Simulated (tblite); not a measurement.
# CH7GaOSi (SMILES [CH3][GaH][O][SiH3]) at GFN1-xTB (GBe ε = 46.7, born kernel p16)

Aim: the energy difference between two shapes of CH7GaOSi at GFN1-xTB (GBe ε = 46.7, born kernel p16), from 2 runs. The job is set up through an ASE script.

The calculation is run with tblite 0.8.0.

11 further runs of the same task are left out: 11 set aside as unsound or not needed.

## Step 1: The system as given

CH7GaOSi: 11 atoms, total charge 0, spin state singlet. As SMILES, `[CH3][GaH][O][SiH3]`. Geometry: a GFN2-xTB relaxation, a rough one for these elements and not checked as a minimum. This is one conformer, not always the lowest.

Bond lengths: C1–Ga2 2.028 Å, Ga2–O3 1.751 Å, O3–Si4 1.629 Å, C1–H5 1.092 Å, C1–H6 1.091 Å, C1–H7 1.091 Å, Ga2–H8 1.560 Å, Si4–H9 1.464 Å, Si4–H10 1.465 Å, Si4–H11 1.465 Å. Some angles: C1–Ga2–O3 117.8°, Ga2–O3–Si4 179.3°, C1–Ga2–H8 132.4°, O3–Ga2–H8 109.8°, Ga2–C1–H5 107.6°, Ga2–C1–H6 111.1°, Ga2–C1–H7 111.8°, O3–Si4–H9 107.6°, O3–Si4–H10 107.1°, O3–Si4–H11 106.9°.

## Step 2: Energy and forces at GFN1-xTB (GBe ε = 46.7, born kernel p16)

Contents of run.py:

```python
import json
import numpy as np
from ase import Atoms
from ase.units import Bohr
from tblite.ase import TBLite
from ase.units import Hartree
from ase.units import Debye

system = Atoms(["C", "Ga", "O", "Si", "H", "H", "H", "H", "H", "H", "H"], positions=Bohr * np.array([
    [-3.062093, 2.949692, -1.210540],
    [-2.121728, -0.075211, 0.945600],
    [0.956806, -1.261468, 0.683325],
    [3.807288, -2.398157, 0.437566],
    [-1.490446, 3.312255, -2.499144],
    [-3.371309, 4.623026, -0.047716],
    [-4.773751, 2.606310, -2.307677],
    [-3.642560, -1.671179, 2.902903],
    [4.479652, -3.502078, 2.884194],
    [5.473346, -0.284838, -0.212519],
    [3.744776, -4.298314, -1.575994],
]))
start = system.get_positions()

system.calc = TBLite(
    method="GFN1-xTB",
    multiplicity=1,
    mixer_damping=0.05,
    spin_polarization=1.0,
    solvation=("gbe", 46.7, "p16"),
)
print(f"Potential energy: {system.get_potential_energy() / Hartree:.6f} Eh")
print(f"Dipole: {np.linalg.norm(system.get_dipole_moment()) / Debye:.4f} D")
print("Charges:", np.round(system.get_charges(), 4))
print("Forces (eV/angstrom):")
for a, F in zip(system, system.get_forces()):
    print(f"{a.symbol:<2} {F[0]:11.6f} {F[1]:11.6f} {F[2]:11.6f}")
json.dump(dict(energy=system.get_potential_energy(), forces=system.get_forces().tolist(), dipole=system.get_dipole_moment().tolist(), charges=system.get_charges().tolist(),
               symbols=system.get_chemical_symbols(), start=start.tolist(), final=system.positions.tolist()), open("results.json", "w"))
```

Launch:

```
python run.py
```

What it wrote:

```text
------------------------------------------------------------
  cycle        total energy    energy error   density error
------------------------------------------------------------
      1     -13.72474182274  -1.3834101E+01   3.7076976E-01
      2     -13.74988802827  -2.5146206E-02   3.4913038E-01
      3     -13.60255238008   1.4733565E-01   2.1339034E-01
      4     -12.84739564303   7.5515674E-01   4.2426431E-01
      5     -13.49119244085  -6.4379680E-01   2.4695003E-01
      6     -13.74095310083  -2.4976066E-01   1.4747291E-01
      7     -13.86249464099  -1.2154154E-01   5.7736268E-02
      8     -13.87742358854  -1.4928948E-02   3.1598889E-02
      9     -13.87897325651  -1.5496680E-03   2.6806251E-02
     10     -13.88087186996  -1.8986134E-03   1.9805534E-02
     11     -13.88262336720  -1.7514972E-03   1.0563764E-02
     12     -13.88282739831  -2.0403111E-04   8.7514678E-03
     13     -13.88314640800  -3.1900969E-04   4.4328330E-03
     14     -13.88316362415  -1.7216147E-05   4.0693859E-03
     15     -13.88325670560  -9.3081455E-05   3.9902444E-04
     16     -13.88325693340  -2.2779633E-07   3.4593721E-04
     17     -13.88325723114  -2.9774061E-07   2.4525391E-04
     18     -13.88325753479  -3.0364596E-07   8.2957207E-05
     19     -13.88325757379  -3.9002952E-08   1.1886984E-05
------------------------------------------------------------

 total:                                   0.010 sec
Potential energy: -13.883258 Eh
Dipole: 2.9025 D
Charges: [-0.1826  0.5233 -0.4703  0.335   0.0497  0.0471  0.0457 -0.098  -0.0827
 -0.0844 -0.0827]
Forces (eV/angstrom):
C     0.343140   -0.627219    0.356556
Ga   -1.811706    0.659087    0.193259
O     1.813762   -0.678616   -0.197314
Si   -0.576252    0.292121   -0.008473
H    -0.060821    0.165610   -0.122016
H    -0.018584    0.113911   -0.021624
H    -0.026960    0.058601   -0.071289
H     0.085598    0.126508   -0.133919
H     0.076954    0.030780   -0.227385
H     0.017686   -0.250400    0.047341
H     0.157184    0.109617    0.184864
```

Run time: 0.14 s. Hardware: 1 thread of Arm Neoverse V2, shared host.

## Step 3: The distorted shape at the same level

Contents of run.py:

```python
import json
import numpy as np
from ase import Atoms
from ase.units import Bohr
from tblite.ase import TBLite
from ase.units import Debye

system = Atoms(["C", "Ga", "O", "Si", "H", "H", "H", "H", "H", "H", "H"], positions=Bohr * np.array([
    [-2.921322, 3.022681, -1.316793],
    [-2.255876, -0.035550, 1.186024],
    [0.876944, -1.229817, 0.632454],
    [3.763571, -2.431482, 0.395238],
    [-1.432486, 3.331838, -2.499571],
    [-3.462727, 4.768159, -0.068576],
    [-4.863084, 2.574022, -2.265884],
    [-3.444967, -1.644765, 2.942222],
    [4.471914, -3.460236, 2.838529],
    [5.347205, -0.254574, -0.144292],
    [3.764488, -4.169505, -1.759662],
]))
start = system.get_positions()

system.calc = TBLite(
    method="GFN1-xTB",
    mixer_damping=0.05,
    spin_polarization=1.0,
    solvation=("gbe", 46.7, "p16"),
)
print(f"Potential energy: {system.get_potential_energy():.6f} eV")
print(f"Dipole: {np.linalg.norm(system.get_dipole_moment()) / Debye:.4f} D")
print("Charges:", np.round(system.get_charges(), 4))
print("Forces (eV/angstrom):")
for a, F in zip(system, system.get_forces()):
    print(f"{a.symbol:<2} {F[0]:11.6f} {F[1]:11.6f} {F[2]:11.6f}")
json.dump(dict(energy=system.get_potential_energy(), forces=system.get_forces().tolist(), dipole=system.get_dipole_moment().tolist(), charges=system.get_charges().tolist(),
               symbols=system.get_chemical_symbols(), start=start.tolist(), final=system.positions.tolist()), open("results.json", "w"))
```

Launch:

```
python run.py
```

What it wrote:

```text
------------------------------------------------------------
  cycle        total energy    energy error   density error
------------------------------------------------------------
      1     -13.69550362455  -1.3807568E+01   3.7052476E-01
      2     -13.72217523932  -2.6671615E-02   3.4856155E-01
      3     -13.57629513431   1.4588011E-01   2.1619067E-01
      4     -12.76421535609   8.1207978E-01   4.4168764E-01
      5     -13.42583558863  -6.6162023E-01   2.6129274E-01
      6     -13.70380199920  -2.7796641E-01   1.5554715E-01
      7     -13.83940267950  -1.3560068E-01   6.1201368E-02
      8     -13.85528189930  -1.5879220E-02   3.6000016E-02
      9     -13.85769502713  -2.4131278E-03   2.9678183E-02
     10     -13.86029320537  -2.5981782E-03   2.1123997E-02
     11     -13.86230699899  -2.0137936E-03   1.1026761E-02
     12     -13.86254601408  -2.3901508E-04   8.9206781E-03
     13     -13.86284554760  -2.9953352E-04   4.9238465E-03
     14     -13.86286298782  -1.7440219E-05   4.5917172E-03
     15     -13.86298149120  -1.1850338E-04   4.2951149E-04
     16     -13.86298224337  -7.5217551E-07   2.3339215E-04
     17     -13.86298227818  -3.4804051E-08   2.1124136E-04
     18     -13.86298248195  -2.0376697E-07   9.3783511E-05
     19     -13.86298252140  -3.9453163E-08   4.4402533E-05
     20     -13.86298253254  -1.1143673E-08   3.0904609E-06
------------------------------------------------------------

 total:                                   0.010 sec
Potential energy: -377.230969 eV
Dipole: 3.4258 D
Charges: [-0.1855  0.5194 -0.4902  0.3277  0.0564  0.0328  0.0342 -0.0476 -0.0787
 -0.089  -0.0794]
Forces (eV/angstrom):
C    -4.367946   -0.658324    3.563826
Ga    0.384712    2.705162   -2.566159
O     2.037746   -1.012859   -0.140924
Si   -1.437523    0.936138   -0.128067
H     1.748718    0.632728   -1.794328
H     0.815548   -1.218988   -1.183036
H     1.832886    0.375099    0.256035
H    -1.377720   -1.503360    1.848409
H     0.030741   -0.204802   -0.144310
H     0.235880   -0.074005   -0.056682
H     0.096958    0.023210    0.345238
```

Wall time 0.14 s (1 thread of Arm Neoverse V2, shared host).

## Step 4: Results

At GFN1-xTB (GBe ε = 46.7, born kernel p16):

| quantity | value |
| --- | --- |
| first shape: total energy | -13.88326 Eh |
| first shape: dipole moment | 2.90 D |
| first shape: largest force on an atom | 1.947 eV/Å |
| distorted shape: total energy | -13.86298 Eh |
| distorted shape: dipole moment | 3.43 D |
| distorted shape: largest force on an atom | 5.676 eV/Å |
| energy change with the atoms displaced | 0.552 eV |

What this shows: With the atoms displaced the energy rises by 0.55 eV (53.2 kJ/mol). The first shape isn't relaxed at this level, so the change isn't measured from a minimum. The largest force (first shape) is 1.95 eV/Å: the shape isn't a stationary point for this species at this level. Mulliken charges (distorted shape) run from -0.49 on O3 to +0.52 on Ga2.
